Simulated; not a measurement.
# Mo2Ru3: properties of a relaxed candidate, part 2 of 3

Aim: for this structure of Mo2Ru3, see whether it has a gap, which orbitals make up the states near it and how charge is shared, tighten the relaxation and test it by its phonons.

DFT PBE, scalar-relativistic, plane waves, PAW.

### Step 3. A stricter relaxation, on the response runs' mesh and smearing

input.yaml

```yaml
crystal:
  lattice:
    - [2.7645907131, -2.89e-08, 0.0]
    - [-1.3822953316, 2.3942058031, 0.0]
    - [0.0, 0.0, 22.0135456]
  atoms:
    - { symbol: Mo, position: [0.3333333333, 0.6666666667, 0.648715] }
    - { symbol: Mo, position: [0.3333333333, 0.6666666667, 0.851285] }
    - { symbol: Mo, position: [0.6666666667, 0.3333333333, 0.148715] }
    - { symbol: Mo, position: [0.6666666667, 0.3333333333, 0.351285] }
    - { symbol: Ru, position: [0.3333333333, 0.6666666667, 0.049597] }
    - { symbol: Ru, position: [0.3333333333, 0.6666666667, 0.25] }
    - { symbol: Ru, position: [0.3333333333, 0.6666666667, 0.450403] }
    - { symbol: Ru, position: [0.6666666667, 0.3333333333, 0.75] }
    - { symbol: Ru, position: [0.6666666667, 0.3333333333, 0.950403] }
    - { symbol: Ru, position: [0.6666666667, 0.3333333333, 0.549597] }
basis:
  ecutwfc: 420
kpoints:
  mp_grid: { grid: [18, 18, 2] }
hamiltonian:
  xc: pbe
scf:
  occupations: { method: fermi_dirac, width: 0.15 }
output:
  forces: true
  stress: true
  eigenvalues: true
relax:
  adjacent_minimum: "off"
  f_tol: 0.001
  max_steps: 60
  cell: { stress_tol: 0.01 }
```

On the command line:

```sh
$ dft run input.yaml --threads 4 --pin off --max-ram 8192MiB --backend cpu --events-out ev --progress --plain --runs-dir out
```

Output:

```text
Warning: RAYON_NUM_THREADS=4 ignored (pool sized by the plan → 4); use --threads N
band count auto-derived: 95 (N_el = 152.0; filled up to band 76; 92 by the electrons, moments and atoms)
[... 9 set-up lines as earlier in the session ...]
Crystal: 10 atoms, lattice volume = 145.708 Å³
Basis set: ecut = 420 eV, 2833 PW (Γ), exchange–correlation on 40×40×300 points (8 copies of the dense FFT grid, shifted against one another)
Bands: 95, of which v1, the nominal top of the filled ones, is band 76 counted from 1 (75 counted from 0)
[... 2 set-up lines as earlier in the session ...]
k-points: 74 of 648
[... 8 set-up lines as earlier in the session ...]
SCF iter   1: F=—  HF=-55096.057474 eV  |F-HF|=—  |Δ(HF+E_count)|=         —  Δρ=9.50e-3  dr2=2.17e-1  ethr=1.77e-3  ⟨swp⟩=4.9  Hψ=21773  notcnv=0  defer=4
preconditioner: auto → Kerker (q_TF=auto, 2.748 Å⁻¹)  [metal: Δε(μ)=0.002 eV  Ē_g=4.953 eV  σ=0.150 eV  W_gap=0.00  n_scr=48 (ndim 8)  ℏωp=26.1 eV  f_vac=0.000  D(μ)=9.16/eV (n_scr^D=112)]
SCF iter   2: F=—  HF=-55096.053088 eV  |F-HF|=—  |Δ(HF+E_count)|=   4.39e-3  Δρ=5.30e-3  dr2=7.49e-2  ethr=1.42e-4  ⟨swp⟩=1.0  Hψ=8140  notcnv=0  defer=3
SCF iter   3: F=—  HF=-55096.049836 eV  |F-HF|=—  |Δ(HF+E_count)|=   3.25e-3  Δρ=6.87e-4  dr2=8.83e-4  ethr=4.92e-5  ⟨swp⟩=1.1  Hψ=7018  notcnv=0  defer=3
SCF iter   4: F=—  HF=-55096.049801 eV  |F-HF|=—  |Δ(HF+E_count)|=   3.46e-5  Δρ=1.43e-4  dr2=2.78e-5  ethr=5.81e-7  ⟨swp⟩=2.3  Hψ=11916  notcnv=0  defer=3
SCF iter   5: F=—  HF=-55096.049742 eV  |F-HF|=—  |Δ(HF+E_count)|=   5.96e-5  Δρ=4.21e-5  dr2=6.75e-6  ethr=1.83e-8  ⟨swp⟩=2.0  Hψ=10097  notcnv=0  defer=3
SCF iter   6: F=—  HF=-55096.049742 eV  |F-HF|=—  |Δ(HF+E_count)|=   1.31e-7  Δρ=1.21e-5  dr2=1.99e-7  ethr=4.44e-9  ⟨swp⟩=1.0  Hψ=7014  notcnv=0  defer=3
SCF iter   7: F=-55096.049742 eV  HF=-55096.049742 eV  |F-HF|=1.71e-8  |Δ(HF+E_count)|=  3.42e-10  Δρ=2.16e-6  dr2=2.04e-8  ethr=6.58e-11  ⟨swp⟩=5.0  Hψ=20129  notcnv=0
SCF 1 converged in 7 iterations: F = -55096.049742 eV  dr2 = 2.04e-8
relax step   1: F+E_penalty+E_count = -55096.04974171 eV  Δ(F+E_penalty+E_count) = +0.000e0 eV  max|allowed force component| = 3.928e-2 eV/Å  Δτ_max = 0.0000 Å  P = +0.447 GPa  Ω = 145.708 Å³  (7 SCF iters, dr2 threshold 1.00e-7 eV, accepted)
Crystal: 10 atoms, lattice volume = 146.318 Å³
Basis set: ecut = 420 eV, 2881 PW (Γ), exchange–correlation on 40×40×300 points (8 copies of the dense FFT grid, shifted against one another)
Initial density: handed on by an earlier stage of this run
Initial wavefunctions: those handed on with the density
iter 1 solved again at ethr=3.12e-6 eV; its pass at ethr=3.10e-3 eV (dr2=4.75e-3 eV) is discarded
SCF iter   1: F=—  HF=-55096.049621 eV  |F-HF|=—  |Δ(HF+E_count)|=         —  Δρ=1.03e-3  dr2=4.79e-3  ethr=3.12e-6  ⟨swp⟩=2.1  Hψ=27238  notcnv=0
preconditioner: auto → Kerker (q_TF=auto, 2.746 Å⁻¹)  [metal: Δε(μ)=0.006 eV  Ē_g=4.945 eV  σ=0.150 eV  W_gap=0.01  n_scr=48 (ndim 8)  ℏωp=26.0 eV  f_vac=0.000  D(μ)=9.25/eV (n_scr^D=112)]
SCF iter   2: F=—  HF=-55096.049398 eV  |F-HF|=—  |Δ(HF+E_count)|=   2.23e-4  Δρ=5.28e-4  dr2=1.40e-3  ethr=3.12e-6  ⟨swp⟩=1.0  Hψ=7030  notcnv=0
SCF iter   3: F=—  HF=-55096.049298 eV  |F-HF|=—  |Δ(HF+E_count)|=   9.98e-5  Δρ=6.71e-5  dr2=2.80e-5  ethr=9.21e-7  ⟨swp⟩=1.2  Hψ=7059  notcnv=0
SCF iter   4: F=—  HF=-55096.049222 eV  |F-HF|=—  |Δ(HF+E_count)|=   7.56e-5  Δρ=1.69e-5  dr2=1.57e-6  ethr=1.84e-8  ⟨swp⟩=1.7  Hψ=7979  notcnv=0
iter 5 did not close the SCF: its close was put off for the readings that it lacked (scf_convergence_deferred on its scf_iter line)
SCF iter   5: F=-55096.049222 eV  HF=-55096.049222 eV  |F-HF|=4.54e-8  |Δ(HF+E_count)|=   2.07e-7  Δρ=4.60e-6  dr2=5.93e-8  ethr=1.03e-9  ⟨swp⟩=2.0  Hψ=11844  notcnv=0
SCF iter   6: F=-55096.049222 eV  HF=-55096.049222 eV  |F-HF|=3.75e-9  |Δ(HF+E_count)|=   4.16e-9  Δρ=1.11e-6  dr2=4.71e-9  ethr=3.90e-11  ⟨swp⟩=1.9  Hψ=18880  notcnv=0
SCF 2 converged in 6 iterations: F = -55096.049222 eV  dr2 = 4.71e-9
relax step   2: F+E_penalty+E_count = -55096.04922194 eV  Δ(F+E_penalty+E_count) = +5.198e-4 eV  max|allowed force component| = 2.029e-2 eV/Å  Δτ_max = 0.0034 Å  P = -0.718 GPa  Ω = 146.318 Å³  energy of the carried Pulay correction = -2.198e-4 eV  (6 SCF iters, dr2 threshold 6.84e-7 eV, rejected (line search))
Crystal: 10 atoms, lattice volume = 145.954 Å³
Basis set: ecut = 420 eV, 2845 PW (Γ), exchange–correlation on 40×40×300 points (8 copies of the dense FFT grid, shifted against one another)
iter 1 solved again at ethr=8.72e-7 eV; its pass at ethr=3.10e-3 eV (dr2=1.33e-3 eV) is discarded
SCF iter   1: F=—  HF=-55096.050476 eV  |F-HF|=—  |Δ(HF+E_count)|=         —  Δρ=5.34e-4  dr2=1.32e-3  ethr=8.72e-7  ⟨swp⟩=2.1  Hψ=26595  notcnv=0
preconditioner: auto → Kerker (q_TF=auto, 2.747 Å⁻¹)  [metal: Δε(μ)=0.008 eV  Ē_g=4.959 eV  σ=0.150 eV  W_gap=0.01  n_scr=48 (ndim 8)  ℏωp=26.1 eV  f_vac=0.000  D(μ)=9.21/eV (n_scr^D=112)]
SCF iter   2: F=—  HF=-55096.050417 eV  |F-HF|=—  |Δ(HF+E_count)|=   5.97e-5  Δρ=2.65e-4  dr2=3.63e-4  ethr=8.70e-7  ⟨swp⟩=1.0  Hψ=7030  notcnv=0
SCF iter   3: F=—  HF=-55096.050393 eV  |F-HF|=—  |Δ(HF+E_count)|=   2.37e-5  Δρ=3.28e-5  dr2=5.41e-6  ethr=2.39e-7  ⟨swp⟩=1.2  Hψ=7049  notcnv=0
SCF iter   4: F=—  HF=-55096.050326 eV  |F-HF|=—  |Δ(HF+E_count)|=   6.75e-5  Δρ=7.28e-6  dr2=2.26e-7  ethr=3.56e-9  ⟨swp⟩=1.7  Hψ=8068  notcnv=0
SCF iter   5: F=—  HF=-55096.050326 eV  |F-HF|=—  |Δ(HF+E_count)|=   3.99e-8  Δρ=2.01e-6  dr2=8.36e-9  ethr=1.49e-10  ⟨swp⟩=2.0  Hψ=12506  notcnv=0
SCF iter   6: F=—  HF=-55096.050326 eV  |F-HF|=—  |Δ(HF+E_count)|=   1.09e-9  Δρ=4.80e-7  dr2=5.92e-10  ethr=5.50e-12  ⟨swp⟩=2.1  Hψ=11878  notcnv=0
SCF iter   7: F=—  HF=-55096.050326 eV  |F-HF|=—  |Δ(HF+E_count)|=  2.18e-11  Δρ=1.04e-7  dr2=9.63e-12  ethr=1.00e-12  ⟨swp⟩=1.0  Hψ=7067  notcnv=0
SCF iter   8: F=-55096.050326 eV  HF=-55096.050326 eV  |F-HF|=0.00e0  |Δ(HF+E_count)|=  7.28e-12  Δρ=2.92e-8  dr2=1.98e-12  ethr=1.00e-12  ⟨swp⟩=5.1  Hψ=26094  notcnv=0
SCF 3 converged in 8 iterations: F = -55096.050326 eV  dr2 = 1.98e-12
relax step   3: F+E_penalty+E_count = -55096.05032554 eV  Δ(F+E_penalty+E_count) = -5.838e-4 eV  max|allowed force component| = 1.353e-2 eV/Å  Δτ_max = 0.0021 Å  P = -0.030 GPa  Ω = 145.954 Å³  energy of the carried Pulay correction = -8.861e-5 eV  (8 SCF iters, accepted)
[... 12 lines left out ...]
relax step   4: F+E_penalty+E_count = -55096.05035016 eV  Δ(F+E_penalty+E_count) = -2.461e-5 eV  max|allowed force component| = 6.780e-3 eV/Å  Δτ_max = 0.0006 Å  P = -0.027 GPa  Ω = 145.951 Å³  energy of the carried Pulay correction = -8.762e-5 eV  (6 SCF iters, dr2 threshold 1.14e-8 eV, accepted)
[... 11 lines left out ...]
relax step   5: F+E_penalty+E_count = -55096.05036614 eV  Δ(F+E_penalty+E_count) = -1.598e-5 eV  max|allowed force component| = 8.084e-4 eV/Å  Δτ_max = 0.0006 Å  P = +0.004 GPa  Ω = 145.933 Å³  energy of the carried Pulay correction = -8.120e-5 eV  (6 SCF iters, dr2 threshold 2.87e-9 eV, accepted)
Initial wavefunctions: pseudopotential atomic-orbital guess (no wavefunctions were taken with the density)
iter 1 solved again at ethr=7.35e-8 eV; its pass at ethr=3.10e-3 eV (dr2=1.12e-4 eV) is discarded
SCF iter   1: F=—  HF=-55096.050515 eV  |F-HF|=—  |Δ(HF+E_count)|=         —  Δρ=3.40e-5  dr2=4.08e-8  ethr=7.35e-8  ⟨swp⟩=3.0  Hψ=41886  notcnv=0
preconditioner: auto → Kerker (q_TF=auto, 2.747 Å⁻¹)  [metal: Δε(μ)=0.006 eV  Ē_g=4.961 eV  σ=0.150 eV  W_gap=0.01  n_scr=48 (ndim 8)  ℏωp=26.1 eV  f_vac=0.000  D(μ)=9.21/eV (n_scr^D=112)]
SCF iter   2: F=—  HF=-55096.050446 eV  |F-HF|=—  |Δ(HF+E_count)|=   6.90e-5  Δρ=1.73e-5  dr2=1.01e-8  ethr=2.68e-11  ⟨swp⟩=2.8  Hψ=13375  notcnv=0
SCF iter   3: F=—  HF=-55096.050446 eV  |F-HF|=—  |Δ(HF+E_count)|=   7.40e-7  Δρ=1.07e-6  dr2=2.41e-10  ethr=6.63e-12  ⟨swp⟩=1.0  Hψ=7030  notcnv=0
SCF iter   4: F=—  HF=-55096.050446 eV  |F-HF|=—  |Δ(HF+E_count)|=   2.34e-9  Δρ=1.90e-7  dr2=3.85e-11  ethr=1.00e-12  ⟨swp⟩=1.0  Hψ=7030  notcnv=0
SCF iter   5: F=—  HF=-55096.050446 eV  |F-HF|=—  |Δ(HF+E_count)|=  7.28e-12  Δρ=5.07e-8  dr2=4.55e-12  ethr=1.00e-12  ⟨swp⟩=1.0  Hψ=7030  notcnv=0
iter 6 did not close the SCF: its close was put off for the readings that it lacked (scf_convergence_deferred on its scf_iter line)
SCF iter   6: F=-55096.050446 eV  HF=-55096.050446 eV  |F-HF|=7.28e-12  |Δ(HF+E_count)|=  7.28e-12  Δρ=1.76e-8  dr2=4.00e-13  ethr=1.00e-12  ⟨swp⟩=1.0  Hψ=7030  notcnv=0
iter 7 did not close the SCF: its close was put off for the readings that it lacked (scf_convergence_deferred on its scf_iter line)
SCF iter   7: F=-55096.050446 eV  HF=-55096.050446 eV  |F-HF|=7.28e-12  |Δ(HF+E_count)|=  1.46e-11  Δρ=6.19e-9  dr2=8.72e-14  ethr=1.00e-12  ⟨swp⟩=1.0  Hψ=7030  notcnv=0
iter 8 did not close the SCF: its close was put off for the readings that it lacked (scf_convergence_deferred on its scf_iter line)
SCF iter   8: F=-55096.050446 eV  HF=-55096.050446 eV  |F-HF|=7.28e-12  |Δ(HF+E_count)|=  7.28e-12  Δρ=1.49e-9  dr2=1.59e-15  ethr=1.00e-12  ⟨swp⟩=1.0  Hψ=7030  notcnv=0
iter 9 did not close the SCF: its close was put off for the readings that it lacked (scf_convergence_deferred on its scf_iter line)
SCF iter   9: F=-55096.050446 eV  HF=-55096.050446 eV  |F-HF|=2.18e-11  |Δ(HF+E_count)|=  2.91e-11  Δρ=9.29e-10  dr2=1.01e-15  ethr=1.00e-12  ⟨swp⟩=1.0  Hψ=7030  notcnv=0
SCF iter  10: F=-55096.050446 eV  HF=-55096.050446 eV  |F-HF|=0.00e0  |Δ(HF+E_count)|=  1.46e-11  Δρ=9.55e-11  dr2=6.90e-18  ethr=1.00e-12  ⟨swp⟩=2.0  Hψ=15094  notcnv=0
SCF 6 converged in 10 iterations: F = -55096.050446 eV  dr2 = 6.90e-18
relax step   6: F+E_penalty+E_count = -55096.05044641 eV  Δ(F+E_penalty+E_count) = -8.027e-5 eV  max|allowed force component| = 8.115e-4 eV/Å  Δτ_max = 0.0000 Å  P = +0.003 GPa  Ω = 145.933 Å³  stress off target by 5.72e-3 GPa  SCF on the basis re-selected at this cell (its energy is not comparable with the rows above)  (10 SCF iters)
basis re-selected at this cell: Δ(F+E_penalty+E_count) = -8.027e-5 eV, ΔP = -0.001 GPa vs the last step (what re-selecting the basis moved, of the pressure what is left beyond the Pulay correction that the steps carried, after the strain that the cell walked since its last selection, with what the two solves' SCF thresholds leave and, on support functions, any second-order correction that the steps lacked; it is no measure of the basis error at this ecutwfc). This SCF's stress stands 5.72e-3 GPa from its target on what of the cell is left free (relax.cell.stress_tol is 1.00e-2 GPa) and its largest allowed force component is 8.11e-4 eV/Å (relax.f_tol is 1.00e-3 eV/Å): within both
SCF converged after 10 iterations
Free energy (F): -55096.050446 eV
Harris-Foulkes:  -55096.050446 eV  (|F-HF|=0.00e0)
Internal energy: -55095.349566 eV  (E = F + TS)
E sigma→0 (E₀):  -55095.700006 eV
Entropy (-TS):   -0.700880 eV (-70.088 meV/atom)
Fermi energy:    21.791779 eV
--- Per-component energies (eV) ---
  E_band       = -603.520274
  E_kinetic    = 4851.046941
  E_local      = -11139.631304  (includes V_loc(G=0)·N_el)
  E_nonlocal   = 2631.159516
  E_hartree    = 3656.272517
  E_xc         = -1877.191076
  E_vxc        = -2351.308759  (∫ρ·V_xc dr)
  E_paw        = -33570.298713  (= ΣΔE_a)
  E_vpaw       = -1907.330838  (= ΣTr[D̂ρ^β])
  E_aug_tail   = -0.000864  (compensation charges beyond the density's cutoff)
  E_ewald      = -19646.706584
  E_smearing   = -0.700880  (= −TS)
  E_closure    = -0.000000  (closes the sum)
  Σ components = -55096.050446   (vs F -55096.050446, Δ=0.00e0)
--- Forces (eV/Å), atoms counted from 1 ---
  atom   1  Mo     0.00000000     0.00000000    -0.00081149
  atom   2  Mo     0.00000000     0.00000000     0.00081149
  atom   3  Mo    -0.00000000    -0.00000000    -0.00081149
  atom   4  Mo    -0.00000000    -0.00000000     0.00081149
  atom   5  Ru     0.00000000     0.00000000     0.00017407
  atom   6  Ru     0.00000000    -0.00000000     0.00000000
  atom   7  Ru     0.00000000     0.00000000    -0.00017407
  atom   8  Ru    -0.00000000     0.00000000    -0.00000000
  atom   9  Ru    -0.00000000    -0.00000000    -0.00017407
  atom  10  Ru    -0.00000000    -0.00000000     0.00017407
  max |Σ_I F_I| component: 1.62e-17 eV/Å
--- Stress (GPa, compression-positive) ---
        0.001527       0.000000      -0.000000
        0.000000       0.001527      -0.000000
       -0.000000      -0.000000       0.005724
  P = ⅓ Tr σ = 0.0029 GPa (0.029 kbar)
--- Band table (eV; the first three rows and the last of 74) ---
  k-point 0: bands = ["-50.9122", "-50.9122", "-50.8313", "-50.8313", "-50.7052", "-50.7052", "-38.9768", "-38.9767", "-38.9753", "-38.9753", "-21.1104", "-21.1100", "-20.6933", "-20.6889", "-20.6346", "-20.6307", "-20.5761", "-20.5761", "-20.5761", "-20.5761", "-20.5037", "-20.5037", "-20.5037", "-20.5037", "-20.3929", "-20.3929", "-20.3929", "-20.3929", "-13.1148", "-13.1127", "-13.0781", "-13.0761", "-12.3718", "-12.3718", "-12.3717", "-12.3717", "-12.3711", "-12.3711", "-12.3711", "-12.3711", "14.5084", "14.8488", "15.0279", "15.8797", "16.0361", "16.3474", "16.4983", "16.6299", "16.6508", "16.7722", "19.3828", "19.5064", "19.5064", "19.5279", "19.5279", "19.6990", "19.6990", "19.7259", "19.7259", "19.7569", "19.8225", "19.8225", "19.8764", "19.8764", "20.0336", "20.0897", "20.2793", "20.4265", "20.5899", "20.5899", "20.6645", "20.6645", "20.7530", "20.9102", "20.9102", "21.0496", "21.0496", "21.1763", "21.1763", "21.8605", "21.8605", "21.8631", "21.8631", "22.2503", "22.3534", "22.6788", "22.6788", "22.8055", "22.8055", "23.1781", "23.1781", "23.4457", "24.5903", "24.5903", "24.6370"]
  k-point 1: bands = ["-50.9122", "-50.9122", "-50.8313", "-50.8313", "-50.7052", "-50.7052", "-38.9767", "-38.9767", "-38.9753", "-38.9753", "-21.1102", "-21.1102", "-20.6912", "-20.6912", "-20.6326", "-20.6326", "-20.5761", "-20.5761", "-20.5761", "-20.5761", "-20.5037", "-20.5037", "-20.5037", "-20.5037", "-20.3929", "-20.3929", "-20.3929", "-20.3929", "-13.1138", "-13.1138", "-13.0771", "-13.0771", "-12.3718", "-12.3718", "-12.3718", "-12.3718", "-12.3711", "-12.3711", "-12.3711", "-12.3711", "14.6141", "14.6141", "15.4212", "15.4212", "16.3155", "16.3155", "16.5403", "16.5403", "16.7101", "16.7101", "19.5127", "19.5127", "19.5164", "19.5164", "19.5164", "19.5164", "19.7123", "19.7123", "19.7123", "19.7123", "19.8498", "19.8498", "19.8498", "19.8498", "20.1635", "20.1635", "20.2319", "20.2319", "20.6314", "20.6314", "20.6314", "20.6314", "20.9354", "20.9354", "20.9354", "20.9354", "21.3610", "21.3610", "21.4484", "21.4484", "21.4484", "21.4484", "22.3119", "22.3119", "22.3119", "22.3119", "23.0620", "23.0620", "23.0620", "23.0620", "23.1142", "23.1142", "24.6029", "24.6029", "24.6029"]
  k-point 2: bands = ["-50.9093", "-50.9093", "-50.8295", "-50.8295", "-50.7028", "-50.7028", "-38.9710", "-38.9710", "-38.9696", "-38.9696", "-21.1055", "-21.1051", "-20.6911", "-20.6861", "-20.6474", "-20.6431", "-20.5821", "-20.5819", "-20.5814", "-20.5814", "-20.5215", "-20.5215", "-20.5072", "-20.5072", "-20.4115", "-20.4115", "-20.3973", "-20.3973", "-13.1089", "-13.1069", "-13.0735", "-13.0716", "-12.4102", "-12.4102", "-12.4099", "-12.4099", "-12.3806", "-12.3805", "-12.3798", "-12.3798", "14.6204", "14.9538", "15.1358", "15.9767", "16.1366", "16.4381", "16.5945", "16.7327", "16.7505", "16.8868", "19.2928", "19.4226", "19.4542", "19.5269", "19.5824", "19.5854", "19.6043", "19.6658", "19.7198", "19.7659", "19.7693", "19.7926", "19.8997", "19.9595", "20.0364", "20.0754", "20.2824", "20.3353", "20.3923", "20.5977", "20.6506", "20.7251", "20.8548", "20.9284", "20.9688", "21.0006", "21.0468", "21.1198", "21.1440", "21.7177", "21.8248", "21.8350", "21.8970", "22.0295", "22.0693", "22.6927", "22.7240", "22.8099", "22.8334", "23.0782", "23.2003", "23.4527", "24.5852", "24.6183", "24.6792"]
  k-point 73: bands = ["-50.7809", "-50.7809", "-50.7809", "-50.7809", "-50.6139", "-50.6139", "-38.7569", "-38.7569", "-38.7567", "-38.7567", "-21.0381", "-21.0381", "-21.0380", "-21.0380", "-21.0316", "-21.0316", "-20.8798", "-20.8798", "-20.8184", "-20.8184", "-20.8104", "-20.8104", "-20.6962", "-20.6962", "-20.6961", "-20.6961", "-20.5826", "-20.5826", "-13.2284", "-13.2284", "-13.2242", "-13.2242", "-13.2200", "-13.2200", "-13.2154", "-13.2154", "-12.9052", "-12.9052", "-12.8932", "-12.8932", "17.1109", "17.1109", "17.7103", "17.7103", "17.8677", "17.8677", "17.9268", "17.9268", "18.1073", "18.1073", "18.2509", "18.2509", "18.3881", "18.3881", "18.4136", "18.4136", "18.7198", "18.7198", "18.9102", "18.9102", "19.5381", "19.5381", "19.5480", "19.5480", "19.9200", "19.9200", "19.9529", "19.9529", "20.4991", "20.4991", "21.0617", "21.0617", "21.7655", "21.7655", "21.8251", "21.8251", "22.6411", "22.6411", "23.4634", "23.4634", "23.4792", "23.4792", "23.8274", "23.8274", "24.0182", "24.0182", "24.4829", "24.4829", "24.7779", "24.7779", "29.2916", "29.2916", "29.3813", "29.3813", "29.5016"]
--- Relaxed structure (5 steps of the walk, 4 accepted, 1 SCFs on fresh bases) ---
  F+E_penalty+E_count = -55096.05044641 eV   max|allowed force component| = 8.115e-4 eV/Å   (the final SCF, on the basis selected at the relaxed cell)
  cell:  # Å, volume = 145.9330 Å³
    - [2.76656050244666, -2.887544851970811e-8, 0.0]
    - [-1.3832802262164579, 2.395911690663172, 0.0]
    - [0.0, 0.0, 22.016207966798504]
  atoms:
    - { symbol: Mo, position: [0.33333333333333337, 0.6666666666666667, 0.6488119120203575] }
    - { symbol: Mo, position: [0.33333333333333337, 0.6666666666666667, 0.8511880879796427] }
    - { symbol: Mo, position: [0.6666666666666666, 0.33333333333333337, 0.14881191202035743] }
    - { symbol: Mo, position: [0.6666666666666666, 0.33333333333333337, 0.3511880879796427] }
    - { symbol: Ru, position: [0.33333333333333337, 0.6666666666666667, 0.04948581030608069] }
    - { symbol: Ru, position: [0.33333333333333337, 0.6666666666666667, 0.25000000000000006] }
    - { symbol: Ru, position: [0.33333333333333337, 0.6666666666666667, 0.4505141896939193] }
    - { symbol: Ru, position: [0.6666666666666666, 0.33333333333333337, 0.7500000000000001] }
    - { symbol: Ru, position: [0.6666666666666666, 0.33333333333333337, 0.9505141896939195] }
    - { symbol: Ru, position: [0.6666666666666666, 0.33333333333333337, 0.5494858103060808] }
```

It took 74 s on 4 threads of Intel Xeon Platinum 8259CL at 2.50GHz (Skylake/Cascade Lake), shared host; peak memory 1.2 GiB.

Step by step:

```
step  energy from step 1 (eV/cell)  largest force component (eV/Å)  pressure (GPa)  volume (Å³)
   1                        0.0000                          0.0393            0.45       145.71
   2                        0.0005                          0.0203           -0.72       146.32
   3                       -0.0006                          0.0135           -0.03       145.95
   4                       -0.0006                          0.0068           -0.03       145.95
   5                       -0.0006                          0.0008            0.00       145.93
   6                       -0.0007                          0.0008            0.00       145.93
```

Step 1 is the start. Step 6 repeats the geometry before it on a plane-wave basis chosen anew for that cell, so its energy need not be comparable with the rows above. Step 2 was tried and not accepted.

|  | before | after | change |
| --- | --- | --- | --- |
| a (Å) | 2.765 | 2.767 | +0.1 % |
| b (Å) | 2.765 | 2.767 | +0.1 % |
| c (Å) | 22.014 | 22.016 | 0.0 % |
| volume (Å³/atom) | 14.57 | 14.59 | +0.2 % |
| shortest distance (Å) | 2.703 | 2.702 | -0.1 % |
| space group (0.01 Å) | P6_3/mmc | P6_3/mmc | same |

The run keeps the 24 symmetry operations of the start, so it could not have lowered the symmetry.

(Continued in part 3 of 3.)
